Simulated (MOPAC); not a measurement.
**CH6Cl2Si2 (SMILES C[SiH2][SiH](Cl)Cl): AM1**

Aim: the vertical ionisation energy of CH6Cl2Si2 at AM1, from 2 runs. 

The results are computed with MOPAC 23.2.5.

8 further runs of the same task are left out: 8 set aside as unsound or not needed.

## Step 1: The structure to begin with

CH6Cl2Si2: 11 atoms, total charge 0, spin state singlet. As SMILES, `C[SiH2][SiH](Cl)Cl`. Geometry: optimised at AM1. This is one conformer, not always the lowest.

Bond lengths: C1–Si2 1.807 Å, Si2–Si3 2.461 Å, Si3–Cl4 2.064 Å, Si3–Cl5 2.064 Å, C1–H6 1.115 Å, C1–H7 1.117 Å, C1–H8 1.115 Å, Si2–H9 1.467 Å, Si2–H10 1.467 Å, Si3–H11 1.470 Å. Some angles: C1–Si2–Si3 114.5°, Si2–Si3–Cl4 112.0°, Si2–Si3–Cl5 111.9°, Cl4–Si3–Cl5 108.9°, C1–Si2–H9 111.3°, C1–Si2–H10 111.3°, Si3–Si2–H9 105.4°, Si3–Si2–H10 105.4°, Si2–C1–H6 112.3°, Si2–C1–H7 110.3°.

## Step 2: Vibrational wavenumbers at AM1

The input, run.mop:

```
FORCE THERMO(298,398,100) AM1 AUX(PRECISION=9) THREADS=1
job CH6Cl2Si2

C     -1.072168 +1     0.679712 +1     1.318128 +1
Si     0.505376 +1    -0.057538 +1     0.836137 +1
Si     0.697140 +1    -0.577967 +1    -1.561133 +1
Cl    -0.734817 +1    -1.931375 +1    -2.174313 +1
Cl     0.561536 +1     1.116905 +1    -2.730479 +1
H     -1.935888 +1     0.007458 +1     1.107106 +1
H     -1.081882 +1     0.891984 +1     2.414590 +1
H     -1.266356 +1     1.645282 +1     0.796109 +1
H      0.733902 +1    -1.329396 +1     1.530905 +1
H      1.626249 +1     0.841911 +1     1.131598 +1
H      2.027380 +1    -1.176502 +1    -1.739470 +1
```

Started as:

```bash
$ mopac run.mop
```

run.out, cut to the lines that bear on the results:

```text
MOPAC v23.2.5
AM1 CALCULATION RESULTS
[...]
           Empirical Formula: C H6 Si2 Cl2  =    11 atoms
      MOLECULAR POINT GROUP   :   Cs
[...]
 DIPOLE           X         Y         Z       TOTAL
 POINT-CHG.     0.419    -2.596    -0.018     2.630
 HYBRID        -0.482     0.409     0.001     0.632
 SUM           -0.063    -2.187    -0.016     2.188
          GRADIENT NORM =   0.07851
[...]
         ENERGY IS NOT MEANINGFULL. ZERO POINT ENERGY PRINTED
[...]
 FREQUENCY           -35.62         C  1 -- H  7         +30.3% (-99.9%)      0.1%
[...]
 FREQUENCY            69.21         C  1 -- H  6         +26.5% (756.7%)     24.8%
[...]
 FREQUENCY          2227.83         Si 2 -- H  9         +49.9% ( 70.3%)     98.6%
[...]
 FREQUENCY          3050.41         C  1 -- H  7         +66.4% ( 83.9%)     99.2%
[...]
 FREQUENCY          3051.92         C  1 -- H  6         +49.1% ( 72.3%)     97.8%
[...]
 FREQUENCY          3156.13         C  1 -- H  6         +33.9% ( 55.9%)     96.7%
[...]
   TEMP. (K)   PARTITION FUNCTION   H.O.F.    ENTHALPY  HEAT CAPACITY ENTROPY
                                   KCAL/MOL   CAL/MOLE    CAL/K/MOL  CAL/K/MOL
 298.00  VIB.     0.1292D+04                  4105.2738    24.5420    28.0121
         ROT.     0.5894D+06                   888.2803     2.9808    29.3846
         INT.     0.7614D+09                  4993.5541    27.5228    57.3967
         TRA.     0.1690D+28                  1480.4672     4.9680    40.8261
         TOT.                      -84.134    6474.0213    32.4908    98.2228
 298.00  VIB.     0.1292D+04                  4105.2738    24.5420    28.0121
         ROT.     0.5894D+06                   888.2803     2.9808    29.3846
[...]
           FORCE CONSTANT IN CARTESIAN COORDINATES (Millidynes/A)
    ATOM   CHEMICAL       X               Y               Z
   NUMBER   SYMBOL  FORCE CONSTANT  FORCE CONSTANT  FORCE CONSTANT
      1       C        5.118305        7.255777        7.383242
      2      Si        3.805517        3.063689        4.308881
      3      Si        3.419886        2.456200        2.131436
      4      Cl        0.253869        0.645386        1.251475
      5      Cl        0.237878        0.615451        1.297401
      6       H        1.294027        1.616361        3.642093
      7       H        1.176924        4.742157        0.633854
      8       H        1.228177        1.545528        3.778775
      9       H        0.591072        0.697490        1.989587
     10       H        0.627391        0.737808        1.912950
[...]
 * JOB ENDED NORMALLY *
[...]
```

Wall time 0.22 s (1 thread of Arm Neoverse N1, shared host).

## Step 3: The doublet cation: a single-point energy at AM1

The input, job.mop:

```
AM1 DISP UHF CHARGE=1 1SCF THREADS=1 AUX(PRECISION=6)
CH6Cl2Si2, AM1

C     -1.072168 1     0.679712 1     1.318128 1
Si     0.505376 1    -0.057538 1     0.836137 1
Si     0.697140 1    -0.577967 1    -1.561133 1
Cl    -0.734817 1    -1.931375 1    -2.174313 1
Cl     0.561536 1     1.116905 1    -2.730479 1
H     -1.935888 1     0.007458 1     1.107106 1
H     -1.081882 1     0.891984 1     2.414590 1
H     -1.266356 1     1.645282 1     0.796109 1
H      0.733902 1    -1.329396 1     1.530905 1
H      1.626249 1     0.841911 1     1.131598 1
H      2.027380 1    -1.176502 1    -1.739470 1
```

Started as:

```bash
$ mopac job.mop
```

job.out, cut to the lines that bear on the results:

```text
MOPAC v23.2.5
AM1 CALCULATION RESULTS
[...]
           Empirical Formula: C H6 Si2 Cl2  =    11 atoms
      MOLECULAR POINT GROUP   :   Cs
[...]
     SCF FIELD WAS ACHIEVED
[...]
                              SUM =        142.44524 KCAL/MOL = FINAL HEAT OF FORMATION
          TOTAL ENERGY            =      -1118.29904 EV
          ELECTRONIC ENERGY       =      -3061.65980 EV
          CORE-CORE REPULSION     =       1943.36075 EV
          COSMO AREA              =        164.46 SQUARE ANGSTROMS
          COSMO VOLUME            =        168.04 CUBIC ANGSTROMS
          IONIZATION POTENTIAL    =         15.498183 EV
          ALPHA SOMO LUMO (EV)    =        -15.498 -7.693
          BETA  SOMO LUMO (EV)    =        -16.630 -9.554
          NO. OF ALPHA ELECTRONS  =         16
          NO. OF BETA  ELECTRONS  =         15
          MOLECULAR WEIGHT        =        145.1354         POINT GROUP:  Cs
[...]
              NET ATOMIC CHARGES AND DIPOLE CONTRIBUTIONS
  ATOM NO.   TYPE          CHARGE      No. of ELECS.   s-Pop       p-Pop
    1          C          -0.558530        4.5585     1.26453     3.29400
    2         Si           0.838420        3.1616     0.92333     2.23825
    3         Si           0.628582        3.3714     0.95563     2.41579
    4         Cl          -0.078173        7.0782     1.98233     5.09585
    5         Cl          -0.078115        7.0781     1.98233     5.09579
    6          H           0.136984        0.8630     0.86302
    7          H           0.186753        0.8132     0.81325
    8          H           0.137001        0.8630     0.86300
    9          H          -0.087207        1.0872     1.08721
   10          H          -0.087242        1.0872     1.08724
   11          H          -0.038473        1.0385     1.03847
 DIPOLE           X         Y         Z       TOTAL
 POINT-CHG.     2.149     0.062     5.313     5.731
 HYBRID        -0.672     0.185    -0.509     0.863
 SUM            1.477     0.247     4.803     5.031
[...]
                    (S**2)  =    0.760683
[...]
 * JOB ENDED NORMALLY *
[...]
```

It took 0.04 s on 1 thread of Arm Neoverse N1, shared host.

## Step 4: Outcome

At AM1:

```
                                          quantity                 value
                     run 2, AM1: heat of formation        -84.1 kcal/mol
            run 2, AM1: lowest harmonic wavenumber  36i cm⁻¹ (imaginary)
           run 2, AM1: highest harmonic wavenumber             3156 cm⁻¹
                      doublet cation: total energy          -41.09673 Eh
        doublet cation: HOMO energy (over α and β)             -15.50 eV
        doublet cation: LUMO energy (over α and β)              -9.55 eV
                 doublet cation: heat of formation        142.4 kcal/mol
                              doublet cation: ⟨S²⟩                 0.761
vertical ionisation energy (to the doublet cation)              9.825 eV
```

In words: The vertical ionisation energy comes to 9.83 eV (227 kcal/mol). 1 mode is imaginary (lowest 36i cm⁻¹); so small a value may be numerical noise or a very soft motion.
